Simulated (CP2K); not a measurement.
**CH4BFO (SMILES OCBF) at B3LYP/6-31G(d) (spherical functions)**

What is the energy change on altering one bond length of CH4BFO at B3LYP/6-31G* (spherical functions)? 

The calculation is run with CP2K 2026.2.

5 further runs of the same task are left out: 3 that didn't finish, 2 set aside as unsound or not needed. Runs told in other sessions of the task aren't counted.

## 1. Starting point

CH4BFO: 8 atoms, total charge 0, spin state singlet. As SMILES, `OCBF`. Geometry: relaxed at PBE0-D4/def2-TZVP. This is one conformer, not always the lowest.

Bond lengths: O1–C2 1.408 Å, C2–B3 1.560 Å, B3–F4 1.317 Å, O1–H5 0.959 Å, C2–H6 1.105 Å, C2–H7 1.105 Å, B3–H8 1.201 Å. Angles: O1–C2–B3 113.4°, C2–B3–F4 121.5°, O1–C2–H6 112.5°, O1–C2–H7 112.5°, B3–C2–H6 106.7°, B3–C2–H7 106.6°, C2–O1–H5 108.9°, C2–B3–H8 120.7°, F4–B3–H8 117.8°, H6–C2–H7 104.5°.

## 2. A single-point energy at B3LYP/6-31G(d) (spherical functions)

mol.inp reads:

```
&FORCE_EVAL
    METHOD QS
    &DFT
        BASIS_SET_FILE_NAME ./6_31gs.basis
        POTENTIAL_FILE_NAME POTENTIAL
        &QS
            METHOD GAPW
            EPS_DEFAULT 1.0E-10
        &END QS
        &MGRID
            CUTOFF 280
            REL_CUTOFF 50
            NGRIDS 4
        &END MGRID
        &POISSON
            PERIODIC NONE
            POISSON_SOLVER MULTIPOLE
        &END POISSON
        &SCF
            SCF_GUESS ATOMIC
            EPS_SCF 1.0E-07
            MAX_SCF 100
            ADDED_MOS 3
            &DIAGONALIZATION
                ALGORITHM STANDARD
            &END DIAGONALIZATION
            &MIXING
                METHOD DIRECT_P_MIXING
                ALPHA 0.4
            &END MIXING
        &END SCF
        &XC
            &XC_FUNCTIONAL
                &HYB_GGA_XC_B3LYP
                &END HYB_GGA_XC_B3LYP
            &END XC_FUNCTIONAL
            &HF
                FRACTION 0.2
                &SCREENING
                    EPS_SCHWARZ 1.0E-10
                &END SCREENING
                &MEMORY
                    MAX_MEMORY 1050
                &END MEMORY
            &END HF
        &END XC
        &PRINT
            &MOMENTS
                PERIODIC F
                REFERENCE COM
                MAX_MOMENT 1
            &END MOMENTS
            &MO ON
                ENERGIES T
                OCCUPATION_NUMBERS T
                NDIGITS 6
                &EACH
                    QS_SCF 0
                &END EACH
                ADD_LAST NUMERIC
            &END MO
            &LOWDIN ON
            &END LOWDIN
            &HIRSHFELD OFF
            &END HIRSHFELD
        &END PRINT
    &END DFT
    &SUBSYS
        &CELL
            ABC 9.8 10.7 8.7
            PERIODIC NONE
        &END CELL
        &COORD
            UNIT bohr
            O     -2.3442053     1.4411051    -0.3199306
            C      0.2227987     0.8031336    -0.0257003
            B      0.6965530    -2.1013755     0.1436192
            F     -1.1771104    -3.7354216     0.0136060
            H     -2.4927377     3.2456046    -0.4106375
            H      1.0641048     1.6478412     1.6888482
            H      1.4063342     1.5114030    -1.5937950
            H      2.7986844    -2.9203828     0.3983543
        &END COORD
        &TOPOLOGY
            &CENTER_COORDINATES
            &END CENTER_COORDINATES
        &END TOPOLOGY
        &KIND O
            BASIS_SET 6-31Gs
            POTENTIAL ALL
            LEBEDEV_GRID 194
            RADIAL_GRID 100
        &END KIND
        &KIND C
            BASIS_SET 6-31Gs
            POTENTIAL ALL
            LEBEDEV_GRID 194
            RADIAL_GRID 100
        &END KIND
        &KIND B
            BASIS_SET 6-31Gs
            POTENTIAL ALL
            LEBEDEV_GRID 194
            RADIAL_GRID 100
        &END KIND
        &KIND F
            BASIS_SET 6-31Gs
            POTENTIAL ALL
            LEBEDEV_GRID 194
            RADIAL_GRID 100
        &END KIND
        &KIND H
            BASIS_SET 6-31Gs
            POTENTIAL ALL
            LEBEDEV_GRID 194
            RADIAL_GRID 100
        &END KIND
    &END SUBSYS
&END FORCE_EVAL

&GLOBAL
    PROJECT_NAME mol
    RUN_TYPE ENERGY
    PRINT_LEVEL MEDIUM
&END GLOBAL
```

Started as:

```bash
$ OMP_NUM_THREADS=1 cp2k.psmp -i mol.inp -o mol.out
```

The program printed:

```text
CP2K| version string:                                       CP2K version 2026.2
[...]
 GLOBAL| Method name                                                        CP2K
[...]
 GLOBAL| Run type                                                         ENERGY
[...]
 DFT| Spin restricted Kohn-Sham (RKS) calculation                            RKS
 DFT| Multiplicity                                                             1
[...]
 DFT| Charge                                                                   0
[...]
 FUNCTIONAL| HYB_GGA_XC_B3LYP:
[...]
 QS| Method:                                                                GAPW
[...]
 QS| Density cutoff [a.u.]:                                                140.0
[...]
 QS| Relative density cutoff [a.u.]:                                        25.0
[...]
                             - Atoms:                                          8
[...]
                             - Spherical basis functions:                     64
[...]
 Number of electrons:                                                         32
[...]
     1 P_Mix/Diag. 0.40E+00    3.3     0.78478636      -240.9477259105 -2.41E+02
[...]
    14 DIIS/Diag.  0.14E-06    1.0     0.00000006      -240.4530909298 -1.71E-13
  *** SCF run converged in    14 steps ***
[...]
  Overlap energy of the core charge distribution:               0.00001231048305
  Self energy of the core charge distribution:               -228.48049017600243
  Core Hamiltonian energy:                                    -22.60908192619208
  Hartree energy:                                              62.00539169190104
  Exchange-correlation energy:                                 -9.52415991552223
  Hartree-Fock Exchange energy:                                -5.77330528394471
[...]
                     Mulliken Population Analysis
 #  Atom  Element  Kind  Atomic population                           Net charge
       1     O        1          8.623805                             -0.623805
       2     C        2          6.177447                             -0.177447
       3     B        3          4.579007                              0.420993
       4     F        4          9.219588                             -0.219588
       5     H        5          0.599456                              0.400544
       6     H        5          0.865507                              0.134493
       7     H        5          0.865500                              0.134500
       8     H        5          1.069691                             -0.069691
 # Total charge                             32.000000                 -0.000000
[...]
  Dipole moment [Debye]
    X=  0.1368466E+01 Y=  0.2040539E+01 Z=  0.5897401E-01  Total=      2.4576367
 ENERGY| Total FORCE_EVAL ( QS ) energy [hartree]           -240.453090929808752
[...]
```

It took 17 s on 1 thread of Arm Neoverse V2, shared host; peak memory 0.52 GiB.

## 3. The distorted shape at the same level

mol.inp reads:

```
&FORCE_EVAL
   METHOD QUICKSTEP
   &DFT
      BASIS_SET_FILE_NAME ./6_31gs.basis
      POTENTIAL_FILE_NAME POTENTIAL
      &QS
         METHOD GAPW
         EPS_DEFAULT 1.0E-10
      &END QS
      &MGRID
         CUTOFF 280
         REL_CUTOFF 50
         NGRIDS 4
      &END MGRID
      &POISSON
         PERIODIC NONE
         POISSON_SOLVER MULTIPOLE
      &END POISSON
      &SCF
         SCF_GUESS ATOMIC
         EPS_SCF 1.0E-07
         MAX_SCF 150
         ADDED_MOS 10
         &DIAGONALIZATION
            ALGORITHM STANDARD
         &END DIAGONALIZATION
         &MIXING
            METHOD DIRECT_P_MIXING
            ALPHA 0.4
         &END MIXING
      &END SCF
      &XC
         &XC_FUNCTIONAL
            &HYB_GGA_XC_B3LYP
            &END HYB_GGA_XC_B3LYP
         &END XC_FUNCTIONAL
         &HF
            FRACTION 0.2
            &SCREENING
               EPS_SCHWARZ 1.0E-10
            &END SCREENING
            &MEMORY
               MAX_MEMORY 1050
            &END MEMORY
         &END HF
      &END XC
      &PRINT
         &MOMENTS
            PERIODIC F
            REFERENCE COM
            MAX_MOMENT 1
         &END MOMENTS
         &MO ON
            ENERGIES T
            OCCUPATION_NUMBERS T
            NDIGITS 6
            &EACH
               QS_SCF 0
            &END EACH
            ADD_LAST NUMERIC
         &END MO
         &LOWDIN ON
         &END LOWDIN
         &HIRSHFELD OFF
         &END HIRSHFELD
      &END PRINT
   &END DFT
   &SUBSYS
      &CELL
         ABC 9.8 11 8.7
         PERIODIC NONE
      &END CELL
      &COORD
         UNIT bohr
         O     -2.2996493     0.8998120    -0.2927224
         C      0.2673547     0.2618405     0.0015080
         B      0.7411090    -2.6426686     0.1708275
         F     -1.1325544    -4.2767148     0.0408143
         H     -2.4927377     3.2456046    -0.4106375
         H      1.1086607     1.1065480     1.7160565
         H      1.4508901     0.9701098    -1.5665867
         H      2.8432404    -3.4616759     0.4255625
      &END COORD
      &TOPOLOGY
         &CENTER_COORDINATES
         &END CENTER_COORDINATES
      &END TOPOLOGY
      &KIND O
         BASIS_SET 6-31Gs
         POTENTIAL ALL
         LEBEDEV_GRID 194
         RADIAL_GRID 100
      &END KIND
      &KIND C
         BASIS_SET 6-31Gs
         POTENTIAL ALL
         LEBEDEV_GRID 194
         RADIAL_GRID 100
      &END KIND
      &KIND B
         BASIS_SET 6-31Gs
         POTENTIAL ALL
         LEBEDEV_GRID 194
         RADIAL_GRID 100
      &END KIND
      &KIND F
         BASIS_SET 6-31Gs
         POTENTIAL ALL
         LEBEDEV_GRID 194
         RADIAL_GRID 100
      &END KIND
      &KIND H
         BASIS_SET 6-31Gs
         POTENTIAL ALL
         LEBEDEV_GRID 194
         RADIAL_GRID 100
      &END KIND
   &END SUBSYS
&END FORCE_EVAL

&GLOBAL
   PROJECT mol
   RUN_TYPE ENERGY
   PRINT_LEVEL MEDIUM
&END GLOBAL
```

Started as:

```bash
$ OMP_NUM_THREADS=1 cp2k.psmp -i mol.inp -o mol.out
```

The program printed:

```text
CP2K| version string:                                       CP2K version 2026.2
[...]
 GLOBAL| Method name                                                        CP2K
[...]
 GLOBAL| Run type                                                         ENERGY
[...]
 DFT| Spin restricted Kohn-Sham (RKS) calculation                            RKS
 DFT| Multiplicity                                                             1
[...]
 DFT| Charge                                                                   0
[...]
 FUNCTIONAL| HYB_GGA_XC_B3LYP:
[...]
 QS| Method:                                                                GAPW
[...]
 QS| Density cutoff [a.u.]:                                                140.0
[...]
 QS| Relative density cutoff [a.u.]:                                        25.0
[...]
                             - Atoms:                                          8
[...]
                             - Spherical basis functions:                     64
[...]
 Number of electrons:                                                         32
[...]
     1 P_Mix/Diag. 0.40E+00    3.4     0.78298661      -240.8010797825 -2.41E+02
[...]
    15 DIIS/Diag.  0.19E-06    1.0     0.00000006      -240.4150572331 -1.99E-13
  *** SCF run converged in    15 steps ***
[...]
  Overlap energy of the core charge distribution:               0.00001225618262
  Self energy of the core charge distribution:               -228.48049017600243
  Core Hamiltonian energy:                                    -22.92761040355847
  Hartree energy:                                              62.27140020443999
  Exchange-correlation energy:                                 -9.44686972925449
  Hartree-Fock Exchange energy:                                -5.74819881504947
[...]
                     Mulliken Population Analysis
 #  Atom  Element  Kind  Atomic population                           Net charge
       1     O        1          8.560663                             -0.560663
       2     C        2          6.154348                             -0.154348
       3     B        3          4.582428                              0.417572
       4     F        4          9.219384                             -0.219384
       5     H        5          0.687823                              0.312177
       6     H        5          0.864647                              0.135353
       7     H        5          0.864634                              0.135366
       8     H        5          1.066073                             -0.066073
 # Total charge                             32.000000                 -0.000000
[...]
  Dipole moment [Debye]
    X=  0.1448107E+01 Y=  0.2005586E+01 Z=  0.6874721E-01  Total=      2.4746949
 ENERGY| Total FORCE_EVAL ( QS ) energy [hartree]           -240.415057233079693
[...]
```

It took 19 s on 1 thread of Arm Neoverse V2, shared host; peak memory 0.56 GiB.

## 4. Results

At B3LYP/6-31G* (spherical functions):

| quantity | value |
| --- | --- |
| first shape: total energy | -240.45309 Eh |
| first shape: dipole moment | 2.46 D |
| first shape: HOMO energy | -7.39 eV |
| first shape: LUMO energy | -0.21 eV |
| first shape: HOMO–LUMO gap | 7.18 eV |
| distorted shape: total energy | -240.41506 Eh |
| distorted shape: dipole moment | 2.47 D |
| distorted shape: HOMO energy | -7.25 eV |
| distorted shape: LUMO energy | -0.27 eV |
| distorted shape: HOMO–LUMO gap | 6.97 eV |
| energy change with the O1–H5 bond stretched from 0.959 to 1.247 Å | 1.035 eV |

With the O1–H5 bond stretched from 0.959 to 1.247 Å the energy rises by 1.03 eV (24 kcal/mol). The first shape isn't relaxed at this level, so the change isn't measured from a minimum.
